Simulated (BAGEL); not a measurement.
# HF/def2-SVPD (density fitting with qzvpp-jkfit) run of GaH3SO (SMILES [OH][GaH][SH])

Aim: the electronic atomisation energy of GaH3SO at HF/def2-SVPD (density fitting with qzvpp-jkfit), from 5 runs. 

Program for the calculation: BAGEL 1.2.2.

30 further runs of the same task are left out: 8 that didn't finish, 22 set aside as unsound or not needed.

### Step 1. Starting point

The species is GaH3SO (6 atoms), meant as a singlet with charge 0. SMILES: `[OH][GaH][SH]`. Geometry: relaxed at PBE0-D4/def2-TZVP. This is one conformer, not always the lowest.

Bond lengths: O1–Ga2 1.786 Å, Ga2–S3 2.188 Å, O1–H4 0.959 Å, Ga2–H5 1.554 Å, S3–H6 1.345 Å. Angles: O1–Ga2–S3 112.6°, O1–Ga2–H5 123.1°, S3–Ga2–H5 124.3°, Ga2–O1–H4 114.2°, Ga2–S3–H6 92.3°.

### Step 2. The energy at HF/def2-SVPD (density fitting with qzvpp-jkfit)

Input file hf.json:

```json
{ "bagel" : [

{
  "title" : "molecule",
  "basis" : "def2-svpd.json",
  "df_basis" : "qzvpp-jkfit",
  "angstrom" : true,
  "geometry" : [
    { "atom" : "O", "xyz" : [      -1.257700,      -0.599900,      -0.167400 ] },
    { "atom" : "Ga", "xyz" : [       0.267300,       0.283500,      -0.455000 ] },
    { "atom" : "S", "xyz" : [       1.536500,       0.374900,       1.325000 ] },
    { "atom" : "H", "xyz" : [      -1.832000,      -0.651900,      -0.934000 ] },
    { "atom" : "H", "xyz" : [       0.636800,       0.913100,      -1.827400 ] },
    { "atom" : "H", "xyz" : [       0.649100,      -0.319600,       2.058800 ] }
  ]
},

{
  "title" : "hf"
},

{
  "title" : "print",
  "file" : "orbitals.molden",
  "orbitals" : true
}

]}
```

The basis set def2-SVPD is read from a file made from the Basis Set Exchange's data (not shown).

On the command line:

```sh
$ BAGEL_NUM_THREADS=1 BAGEL hf.json > hf.out
```

What it wrote:

```text
* using 1 threads per process

  ===============================================================
  ===============================================================

  *** Geometry ***

  { "atom" : "O", "xyz" : [     -2.376709,     -1.133647,     -0.316340 ] },
  { "atom" : "Ga", "xyz" : [      0.505124,      0.535737,     -0.859825 ] },
  { "atom" : "S", "xyz" : [      2.903564,      0.708458,      2.503887 ] },
  { "atom" : "H", "xyz" : [     -3.461978,     -1.231912,     -1.765004 ] },
  { "atom" : "H", "xyz" : [      1.203378,      1.725509,     -3.453286 ] },
  { "atom" : "H", "xyz" : [      1.226621,     -0.603956,      3.890568 ] },

  Number of auxiliary basis functions:      525

  Since a DF basis is specified, we compute 2- and 3-index integrals:
    o Being stored without compression. Storage requirement is 0.053 GB

  Number of basis functions:      112
  Number of electrons      :       58

    * METHOD: MOLECULE                             0.33

  *** RHF ***

  === Nuclear Repulsion ===
   256.3026228276

      * DIIS with orbital gradients will be used.

  === RHF iteration (def2-svpd.json) ===
      0      -2396.76380958          0.02035856           0.12
      1      -2396.87960826          0.01833303           0.12
      2      -2397.03250032          0.00146602           0.12
      3      -2397.03451011          0.00044046           0.12
      4      -2397.03472720          0.00014247           0.12
      5      -2397.03474541          0.00005248           0.12
      6      -2397.03474777          0.00001895           0.12
      7      -2397.03474817          0.00000587           0.12
      8      -2397.03474819          0.00000307           0.12
      9      -2397.03474820          0.00000058           0.12
     10      -2397.03474820          0.00000023           0.12
     11      -2397.03474820          0.00000011           0.12
     12      -2397.03474820          0.00000004           0.12
     13      -2397.03474820          0.00000002           0.12
     14      -2397.03474820          0.00000001           0.12
    * SCF iteration converged.

    * Permanent dipole moment:
           (    0.278112,    -0.099661,     0.762428) a.u.

    * METHOD: HF                                   2.08

    * METHOD: PRINT                                0.03

  ===============================================================
```

It took 2.6 s on 1 thread of Arm Neoverse V1, shared host; peak memory 0.17 GiB.

### Step 3. The Ga atom at the same level

Input file calc.json:

```json
{ "bagel": [

{
  "title": "molecule",
  "basis": "def2-svpd.json",
  "df_basis": "qzvpp-jkfit",
  "angstrom": "true",
  "geometry": [
    { "atom": "Ga", "xyz": [    0.000000,    0.000000,    0.000000 ] }
  ]
},
{ "title": "uhf", "nopen": 1 },
{ "title": "print", "file": "orbitals.molden", "orbitals": "true" }

]}
```

The basis set def2-SVPD is read from a file made from the Basis Set Exchange's data (not shown).

Run the same way, it converges to -1922.97466 Eh (log not shown).

### Step 4. The H atom at the same level

Input file calc.json:

```json
{ "bagel": [

{
  "title": "molecule",
  "basis": "def2-svpd.json",
  "df_basis": "qzvpp-jkfit",
  "angstrom": true,
  "geometry": [
    { "atom": "H", "xyz": [       0.000000,       0.000000,       0.000000 ] }
  ]
},

{ "title": "uhf", "nopen": 1 },

{ "title": "print", "file": "orbitals.molden", "orbitals": true }

]}
```

The basis set def2-SVPD is read from a file made from the Basis Set Exchange's data (not shown).

On the command line:

```sh
$ BAGEL_NUM_THREADS=1 BAGEL calc.json > calc.out
```

What it wrote:

```text
* using 1 threads per process

  ===============================================================
  ===============================================================

  *** Geometry ***

  { "atom" : "H", "xyz" : [      0.000000,      0.000000,      0.000000 ] },

  Number of auxiliary basis functions:       18

  Since a DF basis is specified, we compute 2- and 3-index integrals:
    o Being stored without compression. Storage requirement is 0.000 GB

  Number of basis functions:        8
  Number of electrons      :        1

    * METHOD: MOLECULE                             0.01

  *** Open-shell HF ***

  === Nuclear Repulsion ===
     0.0000000000

      * DIIS with orbital gradients will be used.

  === UHF iteration (def2-svpd.json) ===
      0         -0.48775731          0.02262720           0.00
      1         -0.49773689          0.00833818           0.00
      2         -0.49907233          0.00305164           0.00
      3         -0.49927841          0.00000000           0.00
    * SCF iteration converged.

    * S^2 (UHF) is 0.7500

    * Permanent dipole moment:
           (   -0.000000,     0.000000,    -0.000000) a.u.

    * METHOD: UHF                                  0.01

    * METHOD: PRINT                                0.00

  ===============================================================
```

Run time: 0.14 s. Hardware: 1 thread of Arm Neoverse V1, shared host.

### Step 5. The O atom at the same level

Input file input.json:

```json
{ "bagel" : [

{
  "title" : "molecule",
  "basis" : "def2-svpd.json",
  "df_basis" : "qzvpp-jkfit",
  "angstrom" : "true",
  "geometry" : [
    { "atom" : "O", "xyz" : [       0.000000,       0.000000,       0.000000 ] }
  ]
},

{
  "title" : "uhf",
  "nopen" : 2
},

{
  "title" : "print",
  "file" : "orbitals.molden",
  "orbitals" : "true"
}

]}
```

The basis set def2-SVPD is read from a file made from the Basis Set Exchange's data (not shown).

On the command line:

```sh
$ BAGEL_NUM_THREADS=1 BAGEL input.json > input.out
```

What it wrote:

```text
* using 1 threads per process

  ===============================================================
  ===============================================================

  *** Geometry ***

  { "atom" : "O", "xyz" : [      0.000000,      0.000000,      0.000000 ] },

  Number of auxiliary basis functions:       77

  Since a DF basis is specified, we compute 2- and 3-index integrals:
    o Being stored without compression. Storage requirement is 0.000 GB

  Number of basis functions:       23
  Number of electrons      :        8

    * METHOD: MOLECULE                             0.01

  *** Open-shell HF ***

  === Nuclear Repulsion ===
     0.0000000000

      * DIIS with orbital gradients will be used.

  === UHF iteration (def2-svpd.json) ===
      0        -74.70903403          0.01587166           0.00
      1        -74.72212529          0.00512375           0.00
      2        -74.72376004          0.00206897           0.00
      3        -74.72413790          0.00054968           0.00
      4        -74.72418384          0.00019422           0.00
      5        -74.72419364          0.00000785           0.00
      6        -74.72419400          0.00000279           0.00
      7        -74.72419405          0.00000095           0.00
      8        -74.72419405          0.00000038           0.00
      9        -74.72419405          0.00000003           0.00
     10        -74.72419405          0.00000000           0.00
    * SCF iteration converged.

    * S^2 (UHF) is 2.0087

    * Permanent dipole moment:
           (    0.000000,    -0.000000,    -0.000000) a.u.

    * METHOD: UHF                                  0.02

    * METHOD: PRINT                                0.00

  ===============================================================
```

It took 0.16 s on 1 thread of Arm Neoverse V1, shared host.

### Step 6. The S atom

Input file hf.json:

```json
{ "bagel" : [

{
  "title" : "molecule",
  "basis" : "def2-svpd.json",
  "df_basis" : "qzvpp-jkfit",
  "angstrom" : true,
  "geometry" : [
    { "atom" : "S", "xyz" : [    0.000000,    0.000000,    0.000000 ] }
  ]
},
{ "title" : "uhf", "nopen" : 2 },
{ "title" : "print", "file" : "orbitals.molden", "orbitals" : true }

]}
```

The basis set def2-SVPD is read from a file made from the Basis Set Exchange's data (not shown).

Run the same way, it converges to -397.37145 Eh (log not shown).

### Step 7. What came out

At HF/def2-SVPD (density fitting with qzvpp-jkfit):

| quantity | value |
| --- | --- |
| molecule: total energy | -2397.03475 Eh |
| molecule: dipole moment | 2.08 D |
| molecule: HOMO energy | -10.47 eV |
| molecule: LUMO energy | 1.32 eV |
| molecule: HOMO–LUMO gap | 11.79 eV |
| Ga atom: total energy | -1922.97466 Eh |
| Ga atom: dipole moment | 0.00 D |
| Ga atom: ⟨S²⟩ | 0.763 |
| H atom: total energy | -0.49928 Eh |
| H atom: dipole moment | 0.00 D |
| H atom: ⟨S²⟩ | 0.750 |
| O atom: total energy | -74.72419 Eh |
| O atom: dipole moment | 0.00 D |
| O atom: ⟨S²⟩ | 2.009 |
| S atom: total energy | -397.37145 Eh |
| S atom: dipole moment | 0.00 D |
| S atom: ⟨S²⟩ | 2.009 |
| electronic atomisation energy | 12.697 eV |

In words: Taking the molecule apart into free atoms costs 12.70 eV (293 kcal/mol), before zero-point energy and without spin-orbit coupling. Hartree–Fock lacks the correlation of the bonding pairs, which as a rule makes this value much too low; in minimal bases other errors can mask that.
